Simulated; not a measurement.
# Li2GeN: one candidate of a structure search

The task: take a trial cell of Li2GeN to zero force and stress, then test the end with a random kick.

Program: an electronic-structure code. Level of theory: DFT PBE, scalar-relativistic, plane waves, PAW. These are calculated values, not measurements.

## Step 1: The structure to begin with

Symmetry: P6/mmm, No. 191, hexagonal system. Conventional cell: a = 3.764 Å, b = 3.764 Å, c = 3.952 Å, α = 90.00°, β = 90.00°, γ = 120.00°. Around Li (site symmetry -6m2) lie 3 Li at 2.17 Å and 3 N at 2.17 Å. Ge (site symmetry 6/mmm) has 2 N at 1.98 Å as nearest neighbours. Around N (site symmetry 6/mmm) lie 2 Ge at 1.98 Å and 6 Li at 2.17 Å.

As a file:

```xyz
4
Lattice="3.7640 0.0000 0.0000 -1.8820 3.2598 0.0000 0.0000 0.0000 3.9523" Properties=species:S:1:pos:R:3 pbc="T T T"
Li    0.0000    2.1732    0.0000
Li    1.8820    1.0866    0.0000
Ge    0.0000    0.0000    1.9761
N     0.0000    0.0000    0.0000
```

A structure generator made this guess: species swapped into a database cell of Na2LiN (P6/mmm, No. 191), with Li on the Na sites and Ge on the Li sites. Its size is a rough estimate.

## Step 2: The guess as it stands, on a coarse mesh

Contents of input.yaml:

```yaml
crystal:
  lattice:
    - [3.76404817, 0.0, 0.0]
    - [-1.88202409, 3.25976134, 0.0]
    - [0.0, 0.0, 3.95225043]
  atoms:
    - { symbol: Li, position: [0.33333333, 0.66666667, 0.0] }
    - { symbol: Li, position: [0.66666667, 0.33333333, 0.0] }
    - { symbol: Ge, position: [0.0, 0.0, 0.5] }
    - { symbol: "N", position: [0.0, 0.0, 0.0] }
basis:
  ecutwfc: 420
kpoints:
  mp_grid: { grid: [6, 6, 4] }
hamiltonian:
  xc: pbe
scf:
  occupations: { method: gaussian, width: 0.1 }
  lower_state_search: "off"
output:
  forces: true
  stress: true
  eigenvalues: true
```

Run with:

```sh
$ dft run input.yaml --threads 1 --pin off --max-ram 2560MiB --backend cpu --events-out ev --progress --plain --runs-dir out
```

Further runs follow: rough relaxation on the coarse mesh; final relaxation; kick test: the unmoved cell on a coarse mesh; kicked and relaxed without symmetry; the kicked end on a coarse mesh; coarse relaxation (after the kick); full relaxation (after the kick).

What does the calculation give? Wanted: conventional cell; volume; energy over the elements; gap on the mesh; after the kick; energy gained by the kick.

As calculated:

```
                                                              quantity                                                                       value
                          symmetry at the first end (tolerance 0.05 Å)                                                space group P6/mmm (No. 191)
                                                     conventional cell  a = 3.622 Å, b = 3.622 Å, c = 4.245 Å, α = 90.00°, β = 90.00°, γ = 120.00°
                                                                volume                                                               12.05 Å³/atom
energy over the elements (uncorrected; H, N, O, F and Cl as molecules)                                                               -0.08 eV/atom
                                                       gap on the mesh                                                                none (metal)
                                                        after the kick    space group P-3m1 (No. 164), 11.61 Å³/atom, gap on the mesh none (metal)
                                             energy gained by the kick                                                                 52 meV/atom
```

What this shows: The space group P6/mmm (No. 191) is kept, and the volume per atom shrinks by 0.6 % from the first guess. A negative formation energy is needed for stability but isn't enough; other structures and compounds were not set against it here. The first end is not the local ground state: the kicked cell settles 52 meV/atom lower. Spin polarisation is off in the runs that give these values; a magnetic solution could lie lower.

Cost: 8 of the runs behind this (inputs of 4 to 8 atoms; 1 unconverged or failed) lasted 2.4 s to 6.4 min of wall time each (median 14 s), on one thread of Intel Xeon at 2.5 GHz (Skylake/Cascade Lake). Of these: PBE single point (3 runs, 4 to 8 atoms), 2.4 to 6.8 s each; PBE cell relaxation (4 runs, 4 atoms), 8.4 s to 2.2 min each. Each time covers all that its run computed. The hosts were shared with other jobs. The program was a development build.
